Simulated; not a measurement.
# Ca2YSiP: a trial structure relaxed, part 2 of 2

The task: take a trial cell of Ca2YSiP to zero force and stress.

DFT PBE, scalar-relativistic, plane waves, PAW.

## 4. Full relaxation

The end of the coarse run is made exact in the group found at a tolerance of 0.06 Å and reduced to its primitive cell.

Contents of input.yaml:

```yaml
crystal:
  lattice:
    - [6.1260360579, 0.0, 0.0]
    - [0.0, 6.1260360579, 0.0]
    - [0.0, 0.0, 5.0318756379]
  atoms:
    - { symbol: Ca, position: [0.0, 0.5, 0.5] }
    - { symbol: Ca, position: [0.5, 0.0, 0.5] }
    - { symbol: "Y", position: [0.5, 0.5, 0.5] }
    - { symbol: Si, position: [0.0, 0.0, 0.0] }
    - { symbol: P, position: [0.5, 0.5, 0.0] }
basis:
  ecutwfc: 420
kpoints:
  mp_grid: { grid: [6, 6, 8] }
hamiltonian:
  xc: pbe
scf:
  occupations: { method: gaussian, width: 0.1 }
output:
  forces: true
  stress: true
  eigenvalues: true
relax:
  adjacent_minimum: "off"
  f_tol: 0.01
  max_steps: 80
  cell: { stress_tol: 0.05 }
```

Run with:

```
$ dft run input.yaml --threads 1 --pin off --max-ram 2048MiB --backend cpu --events-out ev --progress --plain --runs-dir out
```

Log:

```text
Warning: RAYON_NUM_THREADS=1 ignored (pool sized by the plan → 1); use --threads N
Engine: dft, aarch64-unknown-linux-gnu
Pseudopotentials: kind: paw
Pseudopotential: Ca, paw, valence charge 10, recommended cutoff 420 eV (normal), Ca.paw
Pseudopotential: Y, paw, valence charge 11, recommended cutoff 420 eV (normal), Y.paw
Pseudopotential: Si, paw, valence charge 4, recommended cutoff 420 eV (normal), Si.paw
Pseudopotential: P, paw, valence charge 5, recommended cutoff 420 eV (normal), P.paw
Functional definition: PBE
  parameter kappa = 0.804
  parameter beta = 0.06672455060314922
  exchange = pbe_x(kappa = kappa, mu = beta*pi^2/3)
  correlation = pbe_c(beta = beta)
Crystal: 5 atoms, lattice volume = 188.838 Å³
Basis set: ecut = 420 eV, 3693 PW (Γ), exchange–correlation on 90×90×72 points (8 copies of the dense FFT grid, shifted against one another)
Bands: 25, of which v1, the nominal top of the filled ones, is band 20 counted from 1 (19 counted from 0)
Symmetry: 16 space group operations
Space group: P4/mmm (ITA 123), of the structure as read, at distance tolerance 5.7e-5 Å
k-points: 50 of 288
Non-local potential: Ca, projectors of the file, l = 0: 3, l = 1: 2, l = 2: 2
Non-local potential: Y, projectors of the file, l = 0: 3, l = 1: 2, l = 2: 2, l = 3: 1
Non-local potential: Si, projectors of the file, l = 0: 2, l = 1: 2, l = 2: 2
Non-local potential: P, projectors of the file, l = 0: 2, l = 1: 2, l = 2: 2
PAW form: soft (Blöchl's): semilocal exchange-correlation on the pseudo side does not see the compensation charge
PAW one-centre angular grid: Ca, 110 points (default); XC on 64 Gauss nodes
PAW one-centre angular grid: Y, 590 points (default); XC on 64 Gauss nodes
PAW one-centre angular grid: Si, 110 points (default); XC on 64 Gauss nodes
PAW one-centre angular grid: P, 110 points (default); XC on 64 Gauss nodes
Initial density: superposition of atomic densities (neutral atoms: chi_scale 0, normalization atom), corrected by the library's trained network
Initial wavefunctions: pseudopotential atomic-orbital guess
Functional: x = pbe(κ = 0.804, μ = 0.2195149727645171), c = pbe(β = 0.06672455060314922)
SCF iter   1: F=—  HF=-8869.786434 eV  |F-HF|=—  |Δ(HF+E_count)|=         —  Δρ=3.68e-3  dr2=5.42e-2  ethr=1.77e-3  ⟨swp⟩=11.2  Hψ=7648  notcnv=0
preconditioner: auto → Kerker (q_TF=auto, 2.106 Å⁻¹)  [metal: Δε(μ)=0.002 eV  Ē_g=3.778 eV  σ=0.100 eV  W_gap=0.01  n_scr=30 (ndim 8)  ℏωp=10.8 eV  f_vac=0.000  D(μ)=7.85/eV (n_scr^D=72)]
SCF iter   2: F=—  HF=-8869.783167 eV  |F-HF|=—  |Δ(HF+E_count)|=   3.27e-3  Δρ=2.20e-3  dr2=2.70e-2  ethr=1.36e-4  ⟨swp⟩=2.0  Hψ=1921  notcnv=0
SCF iter   3: F=—  HF=-8869.781374 eV  |F-HF|=—  |Δ(HF+E_count)|=   1.79e-3  Δρ=1.09e-3  dr2=8.60e-3  ethr=6.74e-5  ⟨swp⟩=2.1  Hψ=1492  notcnv=0
SCF iter   4: F=—  HF=-8869.780868 eV  |F-HF|=—  |Δ(HF+E_count)|=   5.06e-4  Δρ=4.95e-4  dr2=1.62e-3  ethr=2.15e-5  ⟨swp⟩=1.3  Hψ=1264  notcnv=0
SCF iter   5: F=—  HF=-8869.780853 eV  |F-HF|=—  |Δ(HF+E_count)|=   1.53e-5  Δρ=1.50e-4  dr2=1.91e-4  ethr=4.06e-6  ⟨swp⟩=2.0  Hψ=1505  notcnv=0
SCF iter   6: F=—  HF=-8869.780850 eV  |F-HF|=—  |Δ(HF+E_count)|=   2.22e-6  Δρ=4.46e-5  dr2=1.49e-5  ethr=4.77e-7  ⟨swp⟩=1.9  Hψ=1393  notcnv=0
SCF iter   7: F=—  HF=-8869.780838 eV  |F-HF|=—  |Δ(HF+E_count)|=   1.22e-5  Δρ=1.66e-5  dr2=2.63e-6  ethr=3.73e-8  ⟨swp⟩=2.0  Hψ=1524  notcnv=0  defer=1
SCF iter   8: F=-8869.780838 eV  HF=-8869.780838 eV  |F-HF|=1.49e-8  |Δ(HF+E_count)|=   5.50e-8  Δρ=2.86e-6  dr2=4.98e-8  ethr=2.50e-10  ⟨swp⟩=8.0  Hψ=6875  notcnv=0
SCF 1 converged in 8 iterations: F = -8869.780838 eV  dr2 = 4.98e-8
relax step   1: F+E_penalty+E_count = -8869.78083823 eV  Δ(F+E_penalty+E_count) = +0.000e0 eV  max|allowed force component| = 1.540e-28 eV/Å  Δτ_max = 0.0000 Å  P = +0.067 GPa  Ω = 188.838 Å³  (8 SCF iters, dr2 threshold 1.00e-7 eV, accepted)
Crystal: 5 atoms, lattice volume = 189.153 Å³
Basis set: ecut = 420 eV, 3709 PW (Γ), exchange–correlation on 90×90×72 points (8 copies of the dense FFT grid, shifted against one another)
Initial density: handed on by an earlier stage of this run
Initial wavefunctions: those handed on with the density
iter 1 solved again at ethr=2.45e-7 eV; its pass at ethr=3.10e-3 eV (dr2=9.80e-5 eV) is discarded
SCF iter   1: F=—  HF=-8869.780962 eV  |F-HF|=—  |Δ(HF+E_count)|=         —  Δρ=1.34e-4  dr2=1.15e-4  ethr=2.45e-7  ⟨swp⟩=2.4  Hψ=7700  notcnv=0
preconditioner: auto → Kerker (q_TF=auto, 2.106 Å⁻¹)  [metal: Δε(μ)=0.009 eV  Ē_g=3.764 eV  σ=0.100 eV  W_gap=0.05  n_scr=30 (ndim 8)  ℏωp=10.8 eV  f_vac=0.000  D(μ)=8.22/eV (n_scr^D=72)]
SCF iter   2: F=—  HF=-8869.780948 eV  |F-HF|=—  |Δ(HF+E_count)|=   1.37e-5  Δρ=6.92e-5  dr2=3.18e-5  ethr=2.45e-7  ⟨swp⟩=1.9  Hψ=1351  notcnv=0
SCF iter   3: F=—  HF=-8869.780925 eV  |F-HF|=—  |Δ(HF+E_count)|=   2.32e-5  Δρ=1.72e-5  dr2=1.27e-6  ethr=7.95e-8  ⟨swp⟩=2.0  Hψ=1441  notcnv=0
SCF iter   4: F=—  HF=-8869.780925 eV  |F-HF|=—  |Δ(HF+E_count)|=   1.20e-7  Δρ=5.95e-6  dr2=1.43e-7  ethr=3.18e-9  ⟨swp⟩=2.1  Hψ=1645  notcnv=0
iter 5 did not close the SCF: its close was put off for the readings that it lacked (scf_convergence_deferred on its scf_iter line)
SCF iter   5: F=-8869.780925 eV  HF=-8869.780925 eV  |F-HF|=1.16e-8  |Δ(HF+E_count)|=   4.30e-8  Δρ=2.23e-6  dr2=2.93e-8  ethr=3.57e-10  ⟨swp⟩=3.0  Hψ=2588  notcnv=0
SCF iter   6: F=-8869.780925 eV  HF=-8869.780925 eV  |F-HF|=5.84e-10  |Δ(HF+E_count)|=   3.35e-9  Δρ=6.62e-7  dr2=2.44e-9  ethr=7.33e-11  ⟨swp⟩=4.2  Hψ=5193  notcnv=0
SCF 2 converged in 6 iterations: F = -8869.780925 eV  dr2 = 2.44e-9
relax step   2: F+E_penalty+E_count = -8869.78092500 eV  Δ(F+E_penalty+E_count) = -8.677e-5 eV  max|allowed force component| = 3.282e-29 eV/Å  Δτ_max = 0.0000 Å  P = +0.004 GPa  Ω = 189.153 Å³  energy of the carried Pulay correction = -1.431e-5 eV  (6 SCF iters, dr2 threshold 5.10e-8 eV, accepted)
Initial wavefunctions: pseudopotential atomic-orbital guess (no wavefunctions were taken with the density)
iter 1 solved again at ethr=1.54e-5 eV; its pass at ethr=3.10e-3 eV (dr2=6.16e-3 eV) is discarded
SCF iter   1: F=—  HF=-8869.780941 eV  |F-HF|=—  |Δ(HF+E_count)|=         —  Δρ=7.18e-6  dr2=1.10e-7  ethr=1.54e-5  ⟨swp⟩=3.6  Hψ=10552  notcnv=0
eigensolver tolerance schedule: the retry pair's looser diagonalisation over-reported the residual by 55923.63 of it (diagonalisation noise at an unbounded share of the residual, at the tolerance the schedule requests for it); recorded, not acted on — ethr = c·dr2/N_el stays at c = 1.0e-1
preconditioner: auto → Kerker (q_TF=auto, 2.106 Å⁻¹)  [metal: Δε(μ)=0.009 eV  Ē_g=3.765 eV  σ=0.100 eV  W_gap=0.05  n_scr=30 (ndim 8)  ℏωp=10.8 eV  f_vac=0.000  D(μ)=8.21/eV (n_scr^D=72)]
SCF iter   2: F=—  HF=-8869.780939 eV  |F-HF|=—  |Δ(HF+E_count)|=   2.01e-6  Δρ=3.74e-6  dr2=4.86e-8  ethr=2.75e-10  ⟨swp⟩=4.2  Hψ=3658  notcnv=0
SCF iter   3: F=—  HF=-8869.780939 eV  |F-HF|=—  |Δ(HF+E_count)|=   1.19e-8  Δρ=2.41e-6  dr2=1.55e-8  ethr=1.22e-10  ⟨swp⟩=1.2  Hψ=1265  notcnv=0
SCF iter   4: F=—  HF=-8869.780939 eV  |F-HF|=—  |Δ(HF+E_count)|=   2.52e-8  Δρ=4.88e-7  dr2=1.34e-9  ethr=3.89e-11  ⟨swp⟩=2.8  Hψ=2351  notcnv=0
SCF iter   5: F=—  HF=-8869.780939 eV  |F-HF|=—  |Δ(HF+E_count)|=  6.13e-10  Δρ=6.34e-7  dr2=1.23e-9  ethr=3.34e-12  ⟨swp⟩=1.4  Hψ=1296  notcnv=0
SCF iter   6: F=—  HF=-8869.780939 eV  |F-HF|=—  |Δ(HF+E_count)|=  9.28e-11  Δρ=4.85e-7  dr2=5.34e-10  ethr=3.07e-12  ⟨swp⟩=1.0  Hψ=1251  notcnv=0
SCF iter   7: F=—  HF=-8869.780939 eV  |F-HF|=—  |Δ(HF+E_count)|=  1.46e-11  Δρ=3.14e-7  dr2=2.34e-10  ethr=1.34e-12  ⟨swp⟩=1.5  Hψ=1302  notcnv=0
SCF iter   8: F=—  HF=-8869.780939 eV  |F-HF|=—  |Δ(HF+E_count)|=  3.46e-11  Δρ=1.80e-7  dr2=7.89e-11  ethr=1.00e-12  ⟨swp⟩=1.4  Hψ=1282  notcnv=0
SCF iter   9: F=-8869.780939 eV  HF=-8869.780939 eV  |F-HF|=7.28e-12  |Δ(HF+E_count)|=  1.64e-11  Δρ=5.90e-8  dr2=8.04e-12  ethr=1.00e-12  ⟨swp⟩=6.7  Hψ=5404  notcnv=0
SCF 3 converged in 9 iterations: F = -8869.780939 eV  dr2 = 8.04e-12
relax step   3: F+E_penalty+E_count = -8869.78093936 eV  Δ(F+E_penalty+E_count) = -1.436e-5 eV  max|allowed force component| = 3.191e-29 eV/Å  Δτ_max = 0.0000 Å  P = +0.004 GPa  Ω = 189.153 Å³  stress off target by 2.76e-2 GPa  SCF on the basis re-selected at this cell (its energy is not comparable with the rows above)  (9 SCF iters)
basis re-selected at this cell: Δ(F+E_penalty+E_count) = -1.436e-5 eV, ΔP = +0.000 GPa vs the last step (what re-selecting the basis moved, of the pressure what is left beyond the Pulay correction that the steps carried, after the strain that the cell walked since its last selection, with what the two solves' SCF thresholds leave and, on support functions, any second-order correction that the steps lacked; it is no measure of the basis error at this ecutwfc). This SCF's stress stands 2.76e-2 GPa from its target on what of the cell is left free (relax.cell.stress_tol is 5.00e-2 GPa) and its largest allowed force component is 3.19e-29 eV/Å (relax.f_tol is 1.00e-2 eV/Å): within both
SCF converged after 9 iterations
Free energy (F): -8869.780939 eV
Harris-Foulkes:  -8869.780939 eV  (|F-HF|=7.28e-12)
Internal energy: -8869.739900 eV  (E = F + TS)
E sigma→0 (E₀):  -8869.760419 eV
Entropy (-TS):   -0.041040 eV (-8.208 meV/atom)
Fermi energy:    4.300759 eV
--- Per-component energies (eV) ---
  E_band       = -539.204837
  E_kinetic    = 963.679602
  E_local      = -3028.658144  (includes V_loc(G=0)·N_el)
  E_nonlocal   = 238.434163
  E_hartree    = 1059.766310
  E_xc         = -558.219018
  E_vxc        = -640.427718  (∫ρ·V_xc dr)
  E_paw        = -5623.367585  (= ΣΔE_a)
  E_vpaw       = -191.765394  (= ΣTr[D̂ρ^β])
  E_aug_tail   = 0.000002  (compensation charges beyond the density's cutoff)
  E_ewald      = -1921.375230
  E_smearing   = -0.041040  (= −TS)
  E_closure    = -0.000000  (closes the sum)
  Σ components = -8869.780939   (vs F -8869.780939, Δ=0.00e0)
--- Forces (eV/Å), atoms counted from 1 ---
  atom   1  Ca     0.00000000    -0.00000000     0.00000000
  atom   2  Ca    -0.00000000     0.00000000     0.00000000
  atom   3  Y      0.00000000    -0.00000000     0.00000000
  atom   4  Si    -0.00000000     0.00000000     0.00000000
  atom   5  P      0.00000000     0.00000000     0.00000000
  max |Σ_I F_I| component: 4.16e-29 eV/Å
--- Stress (GPa, compression-positive) ---
        0.020268       0.000000       0.000000
        0.000000       0.020268       0.000000
        0.000000       0.000000      -0.027587
  P = ⅓ Tr σ = 0.0043 GPa (0.043 kbar)
--- Band table (eV; the first three rows and the last of 50) ---
  k-point 0: bands = ["-37.9349", "-37.8343", "-37.7756", "-19.1157", "-19.1157", "-18.8261", "-18.8159", "-18.7576", "-18.7576", "-17.9282", "-17.9282", "-17.8823", "-5.0440", "-2.2238", "2.7231", "2.7605", "2.7605", "3.8147", "3.9728", "3.9903", "4.7472", "4.7472", "4.8179", "4.8179", "4.9174"]
  k-point 1: bands = ["-37.9349", "-37.8343", "-37.7756", "-19.1156", "-19.1156", "-18.8267", "-18.8163", "-18.7576", "-18.7576", "-17.9281", "-17.9281", "-17.8889", "-4.9357", "-2.1910", "2.5189", "2.6330", "2.6330", "3.5459", "4.0077", "4.0111", "4.5173", "4.5593", "4.5593", "5.2289", "5.2289"]
  k-point 2: bands = ["-37.9347", "-37.8343", "-37.7755", "-19.1154", "-19.1154", "-18.8282", "-18.8174", "-18.7575", "-18.7575", "-17.9278", "-17.9278", "-17.9049", "-4.6489", "-2.1071", "1.9117", "2.3793", "2.3793", "2.9885", "4.0628", "4.0902", "4.1504", "4.5007", "4.5007", "5.7610", "5.7610"]
  k-point 49: bands = ["-37.8747", "-37.8356", "-37.8356", "-18.9350", "-18.9165", "-18.8213", "-18.8213", "-18.7712", "-18.7451", "-18.1464", "-18.1464", "-17.9356", "-4.1180", "-2.0099", "1.2726", "1.9705", "1.9705", "2.9828", "4.3048", "4.3048", "4.7702", "4.8280", "4.8280", "6.1005", "6.1094"]
--- Relaxed structure (2 steps of the walk, 2 accepted, 1 SCFs on fresh bases) ---
  F+E_penalty+E_count = -8869.78093936 eV   max|allowed force component| = 3.191e-29 eV/Å   (the final SCF, on the basis selected at the relaxed cell)
  cell:  # Å, volume = 189.1532 Å³
    - [6.126981091628218, 0.0, 0.0]
    - [0.0, 6.126981091628218, 0.0]
    - [0.0, 0.0, 5.038725319937341]
  atoms:
    - { symbol: Ca, position: [-1.178941361622986e-36, 0.5, 0.5] }
    - { symbol: Ca, position: [0.5, -3.5368240848689574e-36, 0.5] }
    - { symbol: Y, position: [0.5, 0.5, 0.5] }
    - { symbol: Si, position: [2.7508631771203e-36, -3.5368240848689574e-36, 0.0] }
    - { symbol: P, position: [0.5, 0.5, 0.0] }
```

Run time: 99 s. Hardware: 1 thread of Arm Neoverse N1, shared host; peak memory 0.58 GiB.

Relaxation path:

| step | E - E(step 1) (eV/cell) | largest force component (eV/Å) | pressure (GPa) | volume (Å³) |
| --- | --- | --- | --- | --- |
| 1 | 0.0000 | 0.0000 | 0.07 | 188.84 |
| 2 | -0.0001 | 0.0000 | 0.00 | 189.15 |
| 3 | -0.0001 | 0.0000 | 0.00 | 189.15 |

Step 1 is the start. Step 3 repeats the geometry before it on a plane-wave basis chosen anew for that cell, so its energy need not be comparable with the rows above.

|  | before | after | change |
| --- | --- | --- | --- |
| a (Å) | 6.126 | 6.127 | 0.0 % |
| b (Å) | 6.126 | 6.127 | 0.0 % |
| c (Å) | 5.032 | 5.039 | +0.1 % |
| volume (Å³/atom) | 37.77 | 37.83 | +0.2 % |
| shortest distance (Å) | 2.516 | 2.519 | +0.1 % |
| space group (0.01 Å) | P4/mmm | P4/mmm | same |

Forces and stress were held to the start's 16 operations: a distortion of lower symmetry was not tested.

## 5. Results

What follows sums up all 2 parts. Changes of volume or cell count from the first structure of part 1.

```
                              quantity                                                                      value
symmetry at the end (tolerance 0.05 Å)                                               space group P4/mmm (No. 123)
                     conventional cell  a = 6.127 Å, b = 6.127 Å, c = 5.039 Å, α = 90.00°, β = 90.00°, γ = 90.00°
                                volume                                                              37.83 Å³/atom
     energy over the elements, black P                                                              +0.82 eV/atom
                       gap on the mesh                                                               none (metal)
```

**Reading.** The space group P4/mmm (No. 123) is kept, and the volume per atom grows by 82.1 % from the first guess. With a positive formation energy it can't be a ground state. No finished test with a distortion of lower symmetry is shown, so the end may be a saddle point.
